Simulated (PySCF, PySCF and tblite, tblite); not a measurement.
# C₉H₁₁Cl: conformers and averaged spectra

Which conformers does C₉H₁₁Cl (`C=CC/C=C1\C[C@@H](Cl)C1=C`) populate, and what do their averaged NMR parameters look like?

Computed with tblite 0.8.0 (tight binding) and PySCF 2.14.0 (DFT, with response routines of our own); each step states its level. Atoms count from 0 throughout.

### Step 1. The starting structure

21 atoms, charge 0, multiplicity 1; geometry from: MMFF94s geometry.

Bonds of the start (Å): C0–C1 1.34, C0–H10 1.08, C0–H11 1.08, C1–C2 1.49, C1–H12 1.11, C2–C3 1.51, C2–H13 1.10, C2–H14 1.08, C3–C4 1.33, C3–H15 1.11, C4–C5 1.52, C4–C8 1.42, C5–C6 1.54, C5–H16 1.09, C5–H17 1.09, C6–C8 1.53, C6–Cl7 1.80, C6–H18 1.10, C8–C9 1.34, C9–H19 1.08, C9–H20 1.08.

### Step 2. GFN2-xTB relaxation, conformer 1

The job: settings as JSON, then the geometry in Å.

```
{"job": {"xc": "GFN2-xTB", "basis": "xTB", "kind": "relax"}, "charge": 0, "multiplicity": 1}
C      3.471500     0.750600     0.232900
C      2.730300    -0.285600     0.643500
C      1.696200    -0.981600    -0.169200
C      0.330500    -0.850800     0.450000
C     -0.722300    -0.217700    -0.056900
C     -0.948400     0.558300    -1.346900
C     -2.319900     0.982400    -0.776600
Cl    -3.764600     0.758400    -1.824500
C     -2.062400    -0.011900     0.354200
C     -2.819500    -0.476400     1.360200
H      4.206800     1.202700     0.878300
H      3.326200     1.179500    -0.752600
H      2.905200    -0.682300     1.662600
H      1.681100    -0.579700    -1.196600
H      1.941500    -2.031600    -0.253700
H      0.198400    -1.350100     1.431100
H     -0.984300    -0.044000    -2.254300
H     -0.268100     1.395200    -1.532500
H     -2.352800     2.033800    -0.454100
H     -3.839100    -0.150200     1.475300
H     -2.415100    -1.182300     2.069500
```

Started as:

```bash
OMP_NUM_THREADS=1 python ens_run.py task.json out
```

The driver reads the study from task.json and runs its stages one after another.

Standard output:

```text
step      E/eV     max force
  0    -798.15647    2.361
  1    -798.23665    1.704
  2    -798.26563    0.453
  3    -798.27489    0.264
  4    -798.28509    0.191
  5    -798.28896    0.161
  6    -798.29179    0.147
  7    -798.29418    0.118
  8    -798.29616    0.090
  9    -798.29776    0.088
 10    -798.29911    0.107
 11    -798.30052    0.090
 12    -798.30173    0.099
 13    -798.30266    0.077
 14    -798.30332    0.068
 15    -798.30393    0.060
 16    -798.30467    0.089
 17    -798.30540    0.080
 18    -798.30593    0.050
 19    -798.30624    0.047
 20    -798.30648    0.040
 21    -798.30679    0.056
 22    -798.30716    0.050
 23    -798.30747    0.040
 24    -798.30770    0.031
 25    -798.30770    0.031
 26    -798.30780    0.024
 27    -798.30805    0.023
 28    -798.30809    0.025
 29    -798.30819    0.026
 30    -798.30831    0.023
 31    -798.30842    0.027
 32    -798.30857    0.025
 33    -798.30873    0.035
 34    -798.30890    0.032
 35    -798.30907    0.036
 36    -798.30922    0.034
 37    -798.30936    0.033
 38    -798.30949    0.026
 39    -798.30963    0.032
 40    -798.30976    0.033
 41    -798.30988    0.028
 42    -798.30998    0.028
 43    -798.31008    0.028
 44    -798.31018    0.029
 45    -798.31030    0.030
 46    -798.31043    0.030
 47    -798.31057    0.036
 48    -798.31074    0.042
 49    -798.31091    0.034
 50    -798.31106    0.026
 51    -798.31115    0.019
 52    -798.31121    0.018
 53    -798.31126    0.012
 54    -798.31129    0.013
 55    -798.31132    0.015
 56    -798.31136    0.017
 57    -798.31141    0.019
 58    -798.31146    0.017
 59    -798.31150    0.017
 60    -798.31155    0.018
 61    -798.31160    0.021
 62    -798.31167    0.022
 63    -798.31174    0.018
 64    -798.31179    0.016
 65    -798.31184    0.019
 66    -798.31189    0.022
 67    -798.31194    0.024
 68    -798.31202    0.024
 69    -798.31210    0.020
 70    -798.31218    0.017
 71    -798.31223    0.015
 72    -798.31226    0.014
 73    -798.31228    0.011
 74    -798.31230    0.011
 75    -798.31232    0.008
 76    -798.31233    0.009
 77    -798.31234    0.007
 78    -798.31235    0.006
 79    -798.31236    0.005
 80    -798.31236    0.005
 81    -798.31237    0.004
 82    -798.31237    0.005
 83    -798.31237    0.005
 84    -798.31238    0.005
 85    -798.31238    0.004
```

Wall time 0.73 s (1 thread of Arm Neoverse V1, shared host).

Relaxing gained 0.156 eV and moved the atoms by 0.10 Å on average (rms).

GFN2-xTB relaxation, conformer 2:

The job: settings as JSON, then the geometry in Å.

```
{"job": {"xc": "GFN2-xTB", "basis": "xTB", "kind": "relax"}, "charge": 0, "multiplicity": 1}
C      3.389900    -0.691900     0.672900
C      2.644700     0.435500     0.734100
C      1.735000     0.904000    -0.335800
C      0.302400     0.953900     0.126800
C     -0.706700     0.211600    -0.346000
C     -0.809500    -0.843000    -1.434900
C     -2.340900    -0.792700    -1.249800
Cl    -3.200500    -2.360900    -1.004400
C     -2.086400     0.094700    -0.042400
C     -2.881400     0.594400     0.918600
H      4.030100    -0.980000     1.490900
H      3.339300    -1.346800    -0.189600
H      2.720000     1.052800     1.644600
H      2.029800     1.918200    -0.640300
H      1.817800     0.286800    -1.230100
H      0.080100     1.642300     0.954500
H     -0.335500    -1.801400    -1.186900
H     -0.473100    -0.557500    -2.435500
H     -2.859900    -0.302200    -2.074100
H     -3.929900     0.359400     0.940700
H     -2.474300     1.239800     1.695400
```

Standard output:

```text
step      E/eV     max force
  0    -798.14573    2.377
  1    -798.21767    1.684
  2    -798.26469    0.320
  3    -798.27285    0.268
  4    -798.28488    0.163
  5    -798.28781    0.155
  6    -798.29081    0.139
  7    -798.29298    0.107
  8    -798.29488    0.095
  9    -798.29624    0.072
 10    -798.29738    0.087
 11    -798.29839    0.092
 12    -798.29923    0.081
 13    -798.29988    0.062
 14    -798.30040    0.054
 15    -798.30087    0.060
 16    -798.30143    0.078
 17    -798.30195    0.060
 18    -798.30234    0.044
 19    -798.30261    0.043
 20    -798.30286    0.043
 21    -798.30315    0.049
 22    -798.30348    0.040
 23    -798.30348    0.040
 24    -798.30363    0.028
 25    -798.30386    0.027
 26    -798.30393    0.029
 27    -798.30404    0.035
 28    -798.30422    0.034
 29    -798.30432    0.024
 30    -798.30451    0.033
 31    -798.30467    0.042
 32    -798.30484    0.033
 33    -798.30500    0.030
 34    -798.30523    0.034
 35    -798.30545    0.031
 36    -798.30563    0.030
 37    -798.30579    0.032
 38    -798.30595    0.031
 39    -798.30612    0.037
 40    -798.30629    0.036
 41    -798.30642    0.033
 42    -798.30652    0.034
 43    -798.30665    0.035
 44    -798.30681    0.034
 45    -798.30698    0.027
 46    -798.30713    0.022
 47    -798.30724    0.025
 48    -798.30731    0.019
 49    -798.30736    0.016
 50    -798.30742    0.017
 51    -798.30748    0.023
 52    -798.30755    0.025
 53    -798.30761    0.017
 54    -798.30765    0.014
 55    -798.30770    0.015
 56    -798.30775    0.019
 57    -798.30780    0.016
 58    -798.30784    0.014
 59    -798.30788    0.016
 60    -798.30793    0.019
 61    -798.30801    0.022
 62    -798.30809    0.019
 63    -798.30818    0.020
 64    -798.30827    0.026
 65    -798.30836    0.025
 66    -798.30845    0.021
 67    -798.30854    0.020
 68    -798.30865    0.026
 69    -798.30873    0.021
 70    -798.30880    0.018
 71    -798.30884    0.016
 72    -798.30887    0.013
 73    -798.30889    0.010
 74    -798.30891    0.007
 75    -798.30892    0.008
 76    -798.30893    0.009
 77    -798.30894    0.010
 78    -798.30896    0.010
 79    -798.30897    0.006
 80    -798.30897    0.004
 81    -798.30898    0.004
```

It took 0.71 s on 1 thread of Arm Neoverse V1, shared host.

The energy fell by 0.163 eV, and the atoms moved 0.10 Å (root mean square).

### Step 3. GFN2-xTB relaxation, conformer 3

The job: settings as JSON, then the geometry in Å.

```
{"job": {"xc": "GFN2-xTB", "basis": "xTB", "kind": "relax"}, "charge": 0, "multiplicity": 1}
C      3.941000    -0.394900     0.073800
C      2.725100     0.181800     0.221600
C      1.646900     0.146500    -0.794600
C      0.427200    -0.564700    -0.292300
C     -0.785800    -0.037900    -0.087100
C     -1.366200     1.346500    -0.301600
C     -2.647700     0.846700     0.397100
Cl    -4.219500     1.140900    -0.428600
C     -2.031900    -0.549400     0.355600
C     -2.500100    -1.766400     0.651700
H      4.677800    -0.334100     0.857400
H      4.193600    -0.932200    -0.829200
H      2.510100     0.708500     1.167500
H      1.396600     1.182000    -1.074600
H      1.973300    -0.338100    -1.712900
H      0.558100    -1.627100    -0.047300
H     -1.489600     1.654300    -1.341800
H     -0.864900     2.163500     0.228700
H     -2.776100     1.256800     1.416600
H     -3.512300    -1.898700     0.991800
H     -1.864600    -2.631600     0.547700
```

Standard output:

```text
step      E/eV     max force
  0    -798.14187    2.194
  1    -798.21549    1.767
  2    -798.26205    0.326
  3    -798.27125    0.273
  4    -798.28348    0.169
  5    -798.28652    0.156
  6    -798.29020    0.144
  7    -798.29217    0.111
  8    -798.29386    0.090
  9    -798.29534    0.093
 10    -798.29652    0.118
 11    -798.29773    0.098
 12    -798.29883    0.096
 13    -798.29979    0.071
 14    -798.30050    0.060
 15    -798.30102    0.055
 16    -798.30156    0.069
 17    -798.30209    0.052
 18    -798.30250    0.053
 19    -798.30279    0.049
 20    -798.30307    0.043
 21    -798.30340    0.045
 22    -798.30376    0.042
 23    -798.30405    0.032
 24    -798.30405    0.032
 25    -798.30418    0.031
 26    -798.30441    0.037
 27    -798.30446    0.025
 28    -798.30453    0.029
 29    -798.30471    0.028
 30    -798.30478    0.028
 31    -798.30493    0.029
 32    -798.30505    0.036
 33    -798.30521    0.033
 34    -798.30541    0.037
 35    -798.30561    0.039
 36    -798.30579    0.037
 37    -798.30593    0.031
 38    -798.30605    0.029
 39    -798.30616    0.031
 40    -798.30628    0.029
 41    -798.30640    0.029
 42    -798.30653    0.035
 43    -798.30665    0.040
 44    -798.30678    0.039
 45    -798.30694    0.033
 46    -798.30714    0.040
 47    -798.30732    0.035
 48    -798.30744    0.024
 49    -798.30751    0.024
 50    -798.30756    0.019
 51    -798.30761    0.018
 52    -798.30766    0.017
 53    -798.30771    0.020
 54    -798.30777    0.021
 55    -798.30782    0.017
 56    -798.30787    0.013
 57    -798.30791    0.018
 58    -798.30795    0.018
 59    -798.30800    0.017
 60    -798.30804    0.016
 61    -798.30808    0.015
 62    -798.30813    0.015
 63    -798.30819    0.021
 64    -798.30825    0.020
 65    -798.30831    0.017
 66    -798.30838    0.022
 67    -798.30846    0.023
 68    -798.30854    0.028
 69    -798.30860    0.018
 70    -798.30864    0.011
 71    -798.30867    0.011
 72    -798.30870    0.019
 73    -798.30873    0.018
 74    -798.30875    0.010
 75    -798.30876    0.006
 76    -798.30877    0.006
 77    -798.30878    0.009
 78    -798.30878    0.008
 79    -798.30879    0.005
 80    -798.30879    0.005
 81    -798.30880    0.005
 82    -798.30880    0.005
 83    -798.30881    0.004
```

Run time: 0.75 s. Hardware: 1 thread of Arm Neoverse V1, shared host.

The energy fell by 0.167 eV, and the atoms moved 0.10 Å (root mean square).

**GFN2-xTB relaxation, conformer 4**

The job: settings as JSON, then the geometry in Å.

```
{"job": {"xc": "GFN2-xTB", "basis": "xTB", "kind": "relax"}, "charge": 0, "multiplicity": 1}
C      2.921200     0.636200     1.109000
C      2.896400     0.278100    -0.189600
C      1.806600    -0.417200    -0.936900
C      0.626400    -0.840900    -0.115500
C     -0.621600    -0.372100    -0.189800
C     -1.283600     0.678000    -1.068400
C     -2.539400     0.529700    -0.183400
Cl    -4.117600     0.271400    -1.008100
C     -1.840800    -0.661500     0.471100
C     -2.238600    -1.589200     1.350100
H      3.776900     1.133600     1.533600
H      2.066900     0.461800     1.773800
H      3.781200     0.499100    -0.764400
H      1.475100     0.254800    -1.747700
H      2.213200    -1.295300    -1.422500
H      0.820300    -1.632100     0.632100
H     -1.412900     0.401500    -2.114400
H     -0.840300     1.677000    -1.041300
H     -2.702300     1.386600     0.492600
H     -3.245600    -1.592800     1.730400
H     -1.550300    -2.348400     1.688600
```

Standard output:

```text
step      E/eV     max force
  0    -798.12916    2.175
  1    -798.20647    1.527
  2    -798.24237    0.347
  3    -798.25065    0.264
  4    -798.26073    0.176
  5    -798.26448    0.158
  6    -798.26781    0.146
  7    -798.27044    0.138
  8    -798.27288    0.106
  9    -798.27490    0.104
 10    -798.27643    0.130
 11    -798.27808    0.111
 12    -798.27966    0.126
 13    -798.28105    0.086
 14    -798.28221    0.078
 15    -798.28327    0.067
 16    -798.28441    0.089
 17    -798.28553    0.083
 18    -798.28636    0.062
 19    -798.28690    0.060
 20    -798.28732    0.052
 21    -798.28778    0.057
 22    -798.28827    0.050
 23    -798.28871    0.041
 24    -798.28908    0.036
 25    -798.28908    0.036
 26    -798.28923    0.029
 27    -798.28950    0.026
 28    -798.28957    0.035
 29    -798.28970    0.030
 30    -798.28985    0.028
 31    -798.29002    0.042
 32    -798.29025    0.046
 33    -798.29051    0.042
 34    -798.29077    0.052
 35    -798.29102    0.044
 36    -798.29127    0.044
 37    -798.29151    0.032
 38    -798.29172    0.031
 39    -798.29192    0.029
 40    -798.29212    0.031
 41    -798.29232    0.029
 42    -798.29251    0.032
 43    -798.29270    0.033
 44    -798.29288    0.032
 45    -798.29308    0.035
 46    -798.29328    0.039
 47    -798.29351    0.042
 48    -798.29376    0.037
 49    -798.29401    0.038
 50    -798.29422    0.032
 51    -798.29436    0.025
 52    -798.29447    0.025
 53    -798.29455    0.020
 54    -798.29462    0.018
 55    -798.29470    0.023
 56    -798.29479    0.026
 57    -798.29490    0.027
 58    -798.29500    0.024
 59    -798.29507    0.017
 60    -798.29512    0.018
 61    -798.29517    0.017
 62    -798.29523    0.016
 63    -798.29528    0.018
 64    -798.29535    0.018
 65    -798.29542    0.020
 66    -798.29550    0.017
 67    -798.29556    0.020
 68    -798.29563    0.023
 69    -798.29570    0.021
 70    -798.29578    0.020
 71    -798.29584    0.015
 72    -798.29588    0.013
 73    -798.29591    0.012
 74    -798.29595    0.015
 75    -798.29599    0.018
 76    -798.29603    0.014
 77    -798.29605    0.010
 78    -798.29607    0.009
 79    -798.29609    0.010
 80    -798.29610    0.010
 81    -798.29612    0.007
 82    -798.29612    0.005
 83    -798.29613    0.005
 84    -798.29613    0.006
 85    -798.29614    0.007
 86    -798.29615    0.007
 87    -798.29615    0.005
 88    -798.29616    0.006
 89    -798.29617    0.006
 90    -798.29617    0.004
```

Run time: 0.79 s. Hardware: 1 thread of Arm Neoverse V1, shared host.

Relaxing gained 0.167 eV and moved the atoms by 0.13 Å on average (rms).

### Step 4. GFN2-xTB relaxation, conformer 5

The job: settings as JSON, then the geometry in Å.

```
{"job": {"xc": "GFN2-xTB", "basis": "xTB", "kind": "relax"}, "charge": 0, "multiplicity": 1}
C      2.958400     0.886000     0.716300
C      2.922500    -0.093700    -0.199400
C      1.768200    -0.578400    -1.008600
C      0.519100     0.272500    -0.910200
C     -0.650200    -0.126700    -0.369800
C     -1.136400    -1.406400     0.264100
C     -2.551600    -0.785600     0.274600
Cl    -3.460400    -0.809900     1.842300
C     -1.903700     0.506400    -0.175900
C     -2.366500     1.753100    -0.339300
H      3.862400     1.127900     1.247400
H      2.065400     1.470400     0.964900
H      3.849200    -0.642300    -0.353100
H      2.067900    -0.589400    -2.068100
H      1.544900    -1.605500    -0.731700
H      0.588200     1.276600    -1.285300
H     -0.709400    -1.616300     1.260200
H     -1.052100    -2.323900    -0.335000
H     -3.225300    -1.245100    -0.451100
H     -3.390200     1.997900    -0.113400
H     -1.709400     2.549300    -0.690000
```

Standard output:

```text
step      E/eV     max force
  0    -798.13713    2.270
  1    -798.20147    1.637
  2    -798.24382    0.367
  3    -798.25097    0.297
  4    -798.26146    0.194
  5    -798.26501    0.174
  6    -798.26851    0.163
  7    -798.27117    0.112
  8    -798.27343    0.089
  9    -798.27496    0.083
 10    -798.27642    0.081
 11    -798.27779    0.092
 12    -798.27907    0.081
 13    -798.28010    0.070
 14    -798.28091    0.063
 15    -798.28162    0.078
 16    -798.28238    0.090
 17    -798.28322    0.070
 18    -798.28381    0.060
 19    -798.28414    0.054
 20    -798.28444    0.045
 21    -798.28482    0.047
 22    -798.28530    0.047
 23    -798.28576    0.044
 24    -798.28611    0.036
 25    -798.28611    0.036
 26    -798.28625    0.029
 27    -798.28652    0.021
 28    -798.28658    0.020
 29    -798.28675    0.026
 30    -798.28687    0.028
 31    -798.28705    0.039
 32    -798.28724    0.036
 33    -798.28743    0.027
 34    -798.28759    0.037
 35    -798.28774    0.037
 36    -798.28787    0.029
 37    -798.28801    0.030
 38    -798.28815    0.031
 39    -798.28828    0.029
 40    -798.28842    0.023
 41    -798.28854    0.030
 42    -798.28866    0.030
 43    -798.28880    0.033
 44    -798.28894    0.040
 45    -798.28911    0.039
 46    -798.28930    0.050
 47    -798.28949    0.047
 48    -798.28966    0.034
 49    -798.28980    0.024
 50    -798.28991    0.020
 51    -798.29000    0.023
 52    -798.29007    0.021
 53    -798.29013    0.020
 54    -798.29018    0.016
 55    -798.29024    0.017
 56    -798.29031    0.020
 57    -798.29037    0.017
 58    -798.29041    0.017
 59    -798.29044    0.014
 60    -798.29048    0.014
 61    -798.29053    0.018
 62    -798.29059    0.018
 63    -798.29067    0.021
 64    -798.29075    0.021
 65    -798.29084    0.021
 66    -798.29094    0.026
 67    -798.29104    0.029
 68    -798.29116    0.029
 69    -798.29130    0.029
 70    -798.29142    0.022
 71    -798.29148    0.014
 72    -798.29151    0.011
 73    -798.29153    0.010
 74    -798.29156    0.013
 75    -798.29159    0.015
 76    -798.29162    0.013
 77    -798.29166    0.012
 78    -798.29169    0.013
 79    -798.29173    0.013
 80    -798.29176    0.012
 81    -798.29178    0.009
 82    -798.29179    0.009
 83    -798.29180    0.008
 84    -798.29182    0.009
 85    -798.29183    0.009
 86    -798.29184    0.011
 87    -798.29185    0.010
 88    -798.29186    0.008
 89    -798.29187    0.007
 90    -798.29188    0.006
 91    -798.29189    0.006
 92    -798.29190    0.007
 93    -798.29191    0.009
 94    -798.29192    0.007
 95    -798.29193    0.007
 96    -798.29194    0.007
 97    -798.29195    0.011
 98    -798.29197    0.014
 99    -798.29199    0.011
100    -798.29201    0.012
101    -798.29204    0.014
102    -798.29208    0.017
103    -798.29211    0.018
104    -798.29215    0.017
105    -798.29220    0.017
106    -798.29226    0.014
107    -798.29230    0.014
108    -798.29234    0.015
109    -798.29239    0.015
110    -798.29245    0.019
111    -798.29253    0.020
112    -798.29260    0.014
113    -798.29263    0.015
114    -798.29267    0.013
115    -798.29270    0.012
116    -798.29273    0.012
117    -798.29276    0.011
118    -798.29277    0.010
119    -798.29279    0.009
120    -798.29281    0.008
121    -798.29283    0.008
122    -798.29284    0.007
123    -798.29285    0.007
124    -798.29286    0.007
125    -798.29287    0.007
126    -798.29287    0.006
127    -798.29288    0.006
128    -798.29288    0.006
129    -798.29289    0.004
130    -798.29289    0.005
131    -798.29290    0.005
132    -798.29290    0.005
133    -798.29291    0.006
134    -798.29292    0.010
135    -798.29294    0.012
136    -798.29297    0.011
137    -798.29300    0.013
138    -798.29303    0.011
139    -798.29306    0.011
140    -798.29308    0.011
141    -798.29311    0.010
142    -798.29314    0.011
143    -798.29316    0.009
144    -798.29318    0.010
145    -798.29319    0.011
146    -798.29321    0.008
147    -798.29322    0.006
148    -798.29322    0.006
149    -798.29323    0.005
150    -798.29324    0.008
151    -798.29324    0.005
152    -798.29325    0.004
```

Wall time 1.3 s (1 thread of Arm Neoverse V1, shared host).

Gain 0.156 eV; displacement 0.18 Å root mean square.

(Part 1 of 3 ends here.)
